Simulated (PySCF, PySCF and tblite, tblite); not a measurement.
# C6H10FN: a scan of pyramidal angle

How do energy and shieldings of C6H10FN (`C/C=C/N1C[C@@H]1CF`) change along pyramidal angle?

Programs: PySCF 2.14.0 with density-fitted response routines of our own, and tblite 0.8.0. All values are computed, except where a source is named. Atoms count from 0 throughout.

### 1 The starting structure

18 atoms, charge 0, multiplicity 1; geometry from: force field or distance geometry start.

Bonds of the start (Å): C0–C1 1.50, C0–H10 1.09, C0–H8 1.09, C0–H9 1.09, C1–C2 1.33, C1–H11 1.09, C2–H12 1.08, C2–N3 1.39, C4–C5 1.49, C4–H13 1.09, C4–H14 1.09, C5–C6 1.48, C5–H15 1.08, C6–F7 1.35, C6–H16 1.10, C6–H17 1.10, N3–C4 1.46, N3–C5 1.48.

### 2 GFN2-xTB relaxation, start minimum

Job settings and geometry (Å):

```
{"job": {"xc": "GFN2-xTB", "basis": "xTB", "kind": "relax"}, "charge": 0, "multiplicity": 1}
C      3.215700     0.620700    -0.639700
C      1.794800     0.875300    -0.219700
C      0.749300     0.195900    -0.674900
N     -0.562500     0.434300    -0.292700
C     -1.602400     0.245400    -1.305100
C     -1.444600    -0.752000    -0.214200
C     -2.444500    -0.841600     0.876300
F     -3.429800    -1.681300     0.479300
H      3.820500     0.335600     0.226100
H      3.274400    -0.175600    -1.380200
H      3.627300     1.532900    -1.074200
H      1.638700     1.648200     0.532200
H      0.871900    -0.583100    -1.411400
H     -1.246500     0.002200    -2.308600
H     -2.386800     0.999600    -1.244400
H     -0.986100    -1.706500    -0.420500
H     -2.898600     0.124300     1.124500
H     -1.999500    -1.267900     1.786600
```

Command:

```sh
$ OMP_NUM_THREADS=1 python ens_run.py task.json out
```

This one command runs the whole study; its stages follow in the order run.

What it wrote:

```text
step      E/eV     max force
  0    -695.11394    1.540
  1    -695.17128    0.541
  2    -695.18350    0.318
  3    -695.19235    0.386
  4    -695.19844    0.258
  5    -695.20124    0.138
  6    -695.20363    0.151
  7    -695.20540    0.136
  8    -695.20659    0.082
  9    -695.20742    0.084
 10    -695.20826    0.084
 11    -695.20924    0.088
 12    -695.21031    0.076
 13    -695.21137    0.081
 14    -695.21244    0.076
 15    -695.21357    0.083
 16    -695.21478    0.088
 17    -695.21593    0.080
 18    -695.21681    0.059
 19    -695.21743    0.063
 20    -695.21793    0.055
 21    -695.21842    0.052
 22    -695.21896    0.060
 23    -695.21955    0.055
 24    -695.22013    0.063
 25    -695.22066    0.065
 26    -695.22116    0.056
 27    -695.22165    0.051
 28    -695.22212    0.056
 29    -695.22250    0.050
 30    -695.22282    0.037
 31    -695.22307    0.034
 32    -695.22327    0.034
 33    -695.22340    0.033
 34    -695.22350    0.022
 35    -695.22358    0.019
 36    -695.22366    0.021
 37    -695.22373    0.021
 38    -695.22378    0.018
 39    -695.22383    0.016
 40    -695.22389    0.018
 41    -695.22394    0.021
 42    -695.22399    0.017
 43    -695.22404    0.016
 44    -695.22408    0.013
 45    -695.22411    0.016
 46    -695.22414    0.014
 47    -695.22417    0.012
 48    -695.22419    0.010
 49    -695.22421    0.011
 50    -695.22424    0.015
 51    -695.22426    0.016
 52    -695.22429    0.015
 53    -695.22433    0.015
 54    -695.22437    0.015
 55    -695.22441    0.017
 56    -695.22445    0.016
 57    -695.22449    0.016
 58    -695.22454    0.017
 59    -695.22458    0.013
 60    -695.22461    0.013
 61    -695.22463    0.013
 62    -695.22465    0.013
 63    -695.22468    0.012
 64    -695.22470    0.016
 65    -695.22473    0.015
 66    -695.22477    0.012
 67    -695.22480    0.014
 68    -695.22484    0.016
 69    -695.22487    0.016
 70    -695.22489    0.011
 71    -695.22491    0.008
 72    -695.22492    0.012
 73    -695.22494    0.016
 74    -695.22495    0.010
 75    -695.22496    0.007
 76    -695.22496    0.006
 77    -695.22496    0.006
 78    -695.22497    0.006
 79    -695.22497    0.006
 80    -695.22498    0.006
 81    -695.22498    0.008
 82    -695.22500    0.011
 83    -695.22501    0.013
 84    -695.22503    0.012
 85    -695.22505    0.010
 86    -695.22506    0.010
 87    -695.22508    0.013
 88    -695.22511    0.012
 89    -695.22512    0.007
 90    -695.22513    0.007
 91    -695.22514    0.009
 92    -695.22515    0.011
 93    -695.22517    0.010
 94    -695.22518    0.008
 95    -695.22519    0.007
 96    -695.22519    0.008
 97    -695.22520    0.008
 98    -695.22521    0.007
 99    -695.22521    0.004
100    -695.22521    0.004
101    -695.22521    0.003
102    -695.22521    0.003
103    -695.22522    0.004
104    -695.22522    0.003
105    -695.22522    0.004
106    -695.22522    0.005
107    -695.22522    0.006
108    -695.22523    0.008
109    -695.22524    0.008
110    -695.22525    0.009
111    -695.22527    0.012
112    -695.22530    0.017
113    -695.22537    0.026
114    -695.22546    0.034
115    -695.22558    0.031
116    -695.22570    0.020
117    -695.22580    0.020
118    -695.22587    0.025
119    -695.22551    0.105
120    -695.22596    0.019
121    -695.22600    0.014
122    -695.22609    0.043
123    -695.22614    0.024
124    -695.22625    0.016
125    -695.22649    0.020
126    -695.22539    0.181
127    -695.22665    0.023
128    -695.22675    0.019
129    -695.20990    0.601
130    -695.22687    0.018
131    -695.22696    0.019
132    -695.22249    0.328
133    -695.22729    0.025
134    -695.22753    0.022
135    -695.22010    0.391
136    -695.22781    0.023
137    -695.22806    0.025
138    -695.22162    0.372
139    -695.22844    0.028
140    -695.22877    0.030
141    -695.22174    0.381
142    -695.22925    0.032
143    -695.22964    0.040
144    -695.22234    0.379
145    -695.23024    0.048
146    -695.23070    0.053
147    -695.22364    0.363
148    -695.23152    0.058
149    -695.23209    0.065
150    -695.22592    0.392
151    -695.23326    0.072
152    -695.23402    0.081
153    -695.22913    0.395
154    -695.23579    0.083
155    -695.23681    0.107
156    -695.23060    0.396
157    -695.23919    0.125
158    -695.24061    0.118
159    -695.23892    0.439
160    -695.24482    0.089
161    -695.24707    0.118
162    -695.24639    0.460
163    -695.25316    0.144
164    -695.25629    0.144
165    -695.25841    0.540
166    -695.26523    0.096
167    -695.26926    0.139
168    -695.27142    0.551
169    -695.27836    0.137
170    -695.28242    0.143
171    -695.28638    0.440
172    -695.29255    0.144
173    -695.29622    0.142
174    -695.29811    0.413
175    -695.30329    0.120
176    -695.30548    0.109
177    -695.30988    0.362
178    -695.31423    0.119
179    -695.31643    0.098
180    -695.31953    0.155
181    -695.32121    0.132
182    -695.32354    0.123
183    -695.32930    0.151
184    -695.33093    0.087
185    -695.33290    0.085
186    -695.33418    0.067
187    -695.33521    0.080
188    -695.33625    0.070
189    -695.33711    0.063
190    -695.33780    0.070
191    -695.33837    0.069
192    -695.33929    0.077
193    -695.34024    0.071
194    -695.34082    0.049
195    -695.34114    0.037
196    -695.34147    0.036
197    -695.34189    0.045
198    -695.34232    0.046
199    -695.34271    0.042
200    -695.34308    0.045
201    -695.34354    0.052
202    -695.34412    0.057
203    -695.34472    0.064
204    -695.34526    0.074
205    -695.34586    0.075
206    -695.34669    0.072
207    -695.34779    0.076
208    -695.34897    0.075
209    -695.35001    0.064
210    -695.35089    0.064
211    -695.35182    0.069
212    -695.35291    0.083
213    -695.35288    0.161
214    -695.35444    0.070
215    -695.35490    0.044
216    -695.35565    0.044
217    -695.35587    0.038
218    -695.35619    0.034
219    -695.35634    0.026
220    -695.35653    0.027
221    -695.35665    0.022
222    -695.35674    0.020
223    -695.35682    0.023
224    -695.35691    0.032
225    -695.35699    0.031
226    -695.35705    0.022
227    -695.35709    0.016
228    -695.35712    0.014
229    -695.35716    0.012
230    -695.35719    0.012
231    -695.35722    0.012
232    -695.35725    0.013
233    -695.35730    0.018
234    -695.35734    0.015
235    -695.35737    0.014
236    -695.35741    0.015
237    -695.35747    0.017
238    -695.35753    0.016
239    -695.35758    0.012
240    -695.35761    0.013
241    -695.35764    0.009
242    -695.35765    0.009
243    -695.35767    0.007
244    -695.35768    0.006
245    -695.35768    0.005
246    -695.35769    0.005
247    -695.35769    0.005
248    -695.35769    0.003
249    -695.35770    0.002
```

Gain 0.244 eV; displacement 0.95 Å root mean square.

### 3 Relaxed scan, pyramidal angle

Job settings and geometry (Å):

```
{"job": {"xc": "GFN2-xTB", "basis": "xTB", "coordinate": [["t", [5, 2, 4, 3], 0.3333333333333333], ["t", [2, 4, 5, 3], 0.3333333333333333], ["t", [4, 5, 2, 3], 0.3333333333333333]], "kind": "drive"}, "charge": 0, "multiplicity": 1}
C      3.080788     0.563941    -0.498887
C      1.636356     0.323354    -0.211834
C      0.654481     0.598213    -1.061074
N     -0.702744     0.485983    -0.773201
C     -1.604683    -0.353620    -1.513197
C     -1.272265    -0.640803    -0.093008
C     -2.260884    -0.333938     1.003255
F     -3.150715    -1.373156     1.147984
H      3.644781    -0.365361    -0.415969
H      3.215599     0.967394    -1.499338
H      3.498876     1.267524     0.221242
H      1.405280    -0.082523     0.763957
H      0.852706     1.021301    -2.037756
H     -1.206498    -1.012241    -2.277323
H     -2.560907     0.091980    -1.753589
H     -0.635362    -1.500804     0.105548
H     -2.842144     0.560716     0.762762
H     -1.761425    -0.211642     1.970061
```

What it wrote:

```text
point  coordinate     E/eV
  0     45.700     -695.35768
  1     53.100     -695.21739
```

### 4 Relaxed scan, pyramidal angle

job is that of step 3.

What it wrote:

```text
point  coordinate     E/eV
  0     33.500     -695.25076
  1     16.800     -695.10064
  2      0.000     -695.05288
  3    -16.700     -695.09840
  4    -33.400     -695.24086
  5    -45.400     -695.32380
  6    -52.900     -695.16061
```

The highest point is number 2, 4.6 kcal/mol above the first.

### 5 Shieldings, coordinate held at -52.9: PBE0/pcSseg-1

Job settings and geometry (Å):

```
{"job": {"kind": "nmr", "xc": "PBE0", "basis": "pcSseg-1", "every": 1, "pop": false}, "charge": 0, "multiplicity": 1}
C      2.588982     0.985479    -0.077731
C      1.540881    -0.064805    -0.229368
C      0.567777    -0.018764    -1.128805
N     -0.383080    -1.059267    -1.305966
C     -1.689928    -0.535893    -1.691006
C     -1.469523    -0.993632    -0.321558
C     -1.425740    -0.020446     0.830574
F     -2.651189    -0.002144     1.452446
H      3.580609     0.541485    -0.157406
H      2.485454     1.751896    -0.841984
H      2.518069     1.456194     0.903347
H      1.594911    -0.898056     0.457479
H      0.522994     0.786434    -1.853235
H     -2.253877    -1.159623    -2.372470
H     -1.781158     0.527470    -1.880865
H     -1.865808    -1.963989    -0.033880
H     -1.220001     1.002263     0.498611
H     -0.692808    -0.323235     1.586808
```

What it wrote:

```text
coarse grid: 14864 points
cycle   1  E = -388.5758110492  dE =  1.117e+00  |g| = 5.388e-01  |ddm| = 3.708e+00
cycle   2  E = -388.5510212591  dE =  2.479e-02  |g| = 6.867e-01  |ddm| = 9.101e-01
cycle   3  E = -388.6325571050  dE = -8.154e-02  |g| = 9.022e-02  |ddm| = 5.265e-01
cycle   4  E = -388.6339592015  dE = -1.402e-03  |g| = 4.197e-02  |ddm| = 1.097e-01
cycle   5  E = -388.6343563756  dE = -3.972e-04  |g| = 1.308e-02  |ddm| = 4.305e-02
cycle   6  E = -388.6343900047  dE = -3.363e-05  |g| = 4.229e-03  |ddm| = 1.209e-02
cycle   7  E = -388.6343939948  dE = -3.990e-06  |g| = 4.707e-04  |ddm| = 3.674e-03
final grid: 143568 points
cycle   8  E = -388.6878974821  dE = -6.086e-05  |g| = 9.082e-03  |ddm| = 4.481e-02
cycle   9  E = -388.6878935164  dE =  3.966e-06  |g| = 1.038e-02  |ddm| = 1.664e-02
cycle  10  E = -388.6879180319  dE = -2.452e-05  |g| = 1.340e-03  |ddm| = 8.711e-03
cycle  11  E = -388.6879183068  dE = -2.749e-07  |g| = 2.454e-04  |ddm| = 1.099e-03
cycle  12  E = -388.6879183156  dE = -8.796e-09  |g| = 8.856e-05  |ddm| = 2.479e-04
cycle  13  E = -388.6879183170  dE = -1.448e-09  |g| = 4.323e-05  |ddm| = 1.062e-04
cycle  14  E = -388.6879183175  dE = -4.346e-10  |g| = 6.638e-06  |ddm| = 4.022e-05
converged SCF energy = -388.6879183175

GIAO shielding tensors (ppm)
atom      isotropic    diamagn.    paramagn.     s11        s22        s33       span
  0 C      168.586     246.889     -78.302    156.230    162.234    187.295     31.065
  1 C       64.956     257.056    -192.101    -41.420     78.877    157.410    198.829
  2 C       36.662     258.001    -221.338    -66.229     72.535    103.680    169.909
  3 N      209.852     320.323    -110.471    125.967    204.249    299.340    173.373
  4 C      146.714     257.548    -110.833    110.156    149.325    180.661     70.505
  5 C      145.034     252.790    -107.756    100.090    153.567    181.446     81.356
  6 C       96.432     245.458    -149.026     62.622     77.626    149.048     86.426
  7 F      431.662     468.396     -36.734    397.075    435.523    462.388     65.314
  8 H       29.844      27.119       2.725     25.579     27.350     36.603     11.025
  9 H       30.299      29.593       0.706     26.533     29.648     34.716      8.183
 10 H       30.001      29.363       0.638     25.458     28.483     36.063     10.605
 11 H       26.293      34.292      -7.999     23.666     24.473     30.739      7.074
 12 H       25.924      34.168      -8.243     22.582     24.507     30.684      8.101
 13 H       29.602      30.301      -0.699     24.227     26.030     38.548     14.322
 14 H       30.303      32.636      -2.333     25.736     29.249     35.924     10.189
 15 H       29.408      30.798      -1.390     23.835     26.828     37.561     13.726
 16 H       27.650      30.943      -3.292     22.405     29.443     31.103      8.698
 17 H       26.716      31.385      -4.669     21.651     28.156     30.342      8.691
```

Wall time 25 s (1 thread of Intel Xeon 6975P-C, shared host); peak memory 0.82 GiB.

In short: HOMO -6.34 eV, LUMO 0.43 eV; dipole 1.39 D.

Orbitals, density, ELF and potential are computed afterwards from the orbital file.

Frontier orbitals at PBE0/pcSseg-1, with the share of their density that lies nearest to each atom:

```tsv
orbital	energy (eV)	lies on
HOMO	-6.34	N3 29 %; C1 26 %; C2 15 %
LUMO	0.43	C1, C2 about 28 % each; H11, H12 about 8 % each
```

ELF in a plane through or near 5 of the atoms.

Values, 10 rows by 14 columns:
```
0.00 0.00 0.00 0.00 0.00 0.00 0.00 0.00 0.00 0.00 0.00 0.00 0.00 0.00
0.00 0.00 0.00 0.00 0.00 0.00 0.00 0.01 0.00 0.00 0.00 0.00 0.00 0.00
0.00 0.00 0.00 0.00 0.00 0.00 0.04 0.98 0.52 0.08 0.09 0.00 0.00 0.00
0.00 0.00 0.01 0.12 0.05 0.03 0.02 0.98 0.88 0.05 0.06 0.00 0.00 0.00
0.00 0.00 0.32 0.48 0.30 0.58 0.44 0.02 0.67 0.64 0.40 0.01 0.00 0.00
0.00 0.01 0.99 1.00 0.67 0.17 0.79 0.55 0.81 0.63 0.19 0.01 0.00 0.00
0.00 0.00 0.51 0.52 0.10 0.59 0.56 0.83 0.65 0.49 0.79 0.10 0.00 0.00
0.00 0.00 0.00 0.00 0.00 0.16 0.20 0.08 0.26 0.78 1.00 0.56 0.00 0.00
0.00 0.00 0.00 0.00 0.00 0.00 0.00 0.00 0.00 0.04 0.11 0.00 0.00 0.00
0.00 0.00 0.00 0.00 0.00 0.00 0.00 0.00 0.00 0.00 0.00 0.00 0.00 0.00
```
The map spans 12.3 Å across and 9.3 Å up, centred on the molecule. Atoms in the plane (x, y in Å): C1 (-1.4, -0.1), N3 (0.8, -0.9), C5 (1.7, 0.1), H8 (-3.6, -0.2), H13 (2.7, -1.8).

On the surface of density 0.002 e/bohr³ the electrostatic potential runs from -1.50 V near N3 to 1.00 V near H14.

### 6 Shieldings, coordinate held at 0: PBE0/pcSseg-1

Job settings and geometry (Å):

```
{"job": {"kind": "nmr", "xc": "PBE0", "basis": "pcSseg-1", "every": 1, "pop": false}, "charge": 0, "multiplicity": 1}
C      3.039936     0.831641    -0.341578
C      1.676189     0.240312    -0.191756
C      0.735578     0.312418    -1.131518
N     -0.512067    -0.210681    -1.024064
C     -1.773671    -0.426878    -1.601797
C     -1.421938    -0.920561    -0.225888
C     -2.004230    -0.238123     0.994712
F     -3.213839    -0.803647     1.322286
H      3.805011     0.056096    -0.284322
H      3.137265     1.341586    -1.297122
H      3.238583     1.548498     0.456359
H      1.468011    -0.272110     0.736746
H      0.910660     0.812073    -2.075973
H     -1.853119    -1.145260    -2.414066
H     -2.448756     0.420410    -1.697455
H     -1.260152    -1.990055    -0.086966
H     -2.183238     0.824911     0.804804
H     -1.353805    -0.359059     1.867562
```

What it wrote:

```text
coarse grid: 14864 points
cycle   1  E = -388.5643483896  dE =  1.222e+00  |g| = 5.505e-01  |ddm| = 3.721e+00
cycle   2  E = -388.5192582283  dE =  4.509e-02  |g| = 7.507e-01  |ddm| = 1.052e+00
cycle   3  E = -388.6267008088  dE = -1.074e-01  |g| = 9.848e-02  |ddm| = 6.478e-01
cycle   4  E = -388.6284569387  dE = -1.756e-03  |g| = 5.093e-02  |ddm| = 1.333e-01
cycle   5  E = -388.6290158706  dE = -5.589e-04  |g| = 1.400e-02  |ddm| = 4.811e-02
cycle   6  E = -388.6290550617  dE = -3.919e-05  |g| = 2.950e-03  |ddm| = 1.168e-02
cycle   7  E = -388.6290568188  dE = -1.757e-06  |g| = 6.746e-04  |ddm| = 2.710e-03
final grid: 143568 points
cycle   8  E = -388.6818442143  dE = -4.757e-05  |g| = 8.854e-03  |ddm| = 2.898e-02
cycle   9  E = -388.6818374930  dE =  6.721e-06  |g| = 1.093e-02  |ddm| = 1.737e-02
cycle  10  E = -388.6818630461  dE = -2.555e-05  |g| = 1.396e-03  |ddm| = 9.361e-03
cycle  11  E = -388.6818633826  dE = -3.366e-07  |g| = 2.504e-04  |ddm| = 1.126e-03
cycle  12  E = -388.6818633890  dE = -6.347e-09  |g| = 1.692e-04  |ddm| = 3.105e-04
cycle  13  E = -388.6818633959  dE = -6.881e-09  |g| = 2.597e-05  |ddm| = 1.639e-04
cycle  14  E = -388.6818633960  dE = -1.456e-10  |g| = 6.490e-06  |ddm| = 2.823e-05
converged SCF energy = -388.6818633960

GIAO shielding tensors (ppm)
atom      isotropic    diamagn.    paramagn.     s11        s22        s33       span
  0 C      168.131     245.246     -77.115    155.590    161.154    187.650     32.059
  1 C       92.173     258.796    -166.623     10.605    106.544    159.371    148.766
  2 C       55.794     254.120    -198.326    -44.911     88.541    123.751    168.663
  3 N      197.875     330.540    -132.664    129.313    221.977    242.335    113.022
  4 C      157.718     255.114     -97.397    123.713    148.602    200.839     77.126
  5 C      153.449     248.982     -95.533    106.671    150.409    203.268     96.596
  6 C       97.769     245.476    -147.707     62.880     82.698    147.728     84.848
  7 F      429.797     465.829     -36.032    396.097    430.699    462.594     66.498
  8 H       29.769      27.345       2.424     25.106     27.678     36.525     11.419
  9 H       30.241      28.606       1.634     26.474     29.361     34.887      8.413
 10 H       29.796      28.245       1.551     25.190     27.888     36.311     11.122
 11 H       27.360      36.527      -9.167     23.383     27.009     31.687      8.304
 12 H       25.340      32.217      -6.878     22.070     25.609     28.339      6.269
 13 H       29.303      30.113      -0.810     23.735     26.052     38.121     14.386
 14 H       29.575      31.378      -1.803     24.227     26.883     37.616     13.389
 15 H       28.948      30.594      -1.645     23.325     26.776     36.743     13.418
 16 H       27.728      30.684      -2.956     23.340     29.641     30.203      6.864
 17 H       26.335      30.924      -4.589     20.871     28.448     29.687      8.816
```

It took 18 s on 1 thread of Intel Xeon 6975P-C, shared host; peak memory 0.87 GiB.

This run: HOMO -5.41 eV, LUMO 1.03 eV; dipole 1.13 D.

(Continued in part 2 of 4.)
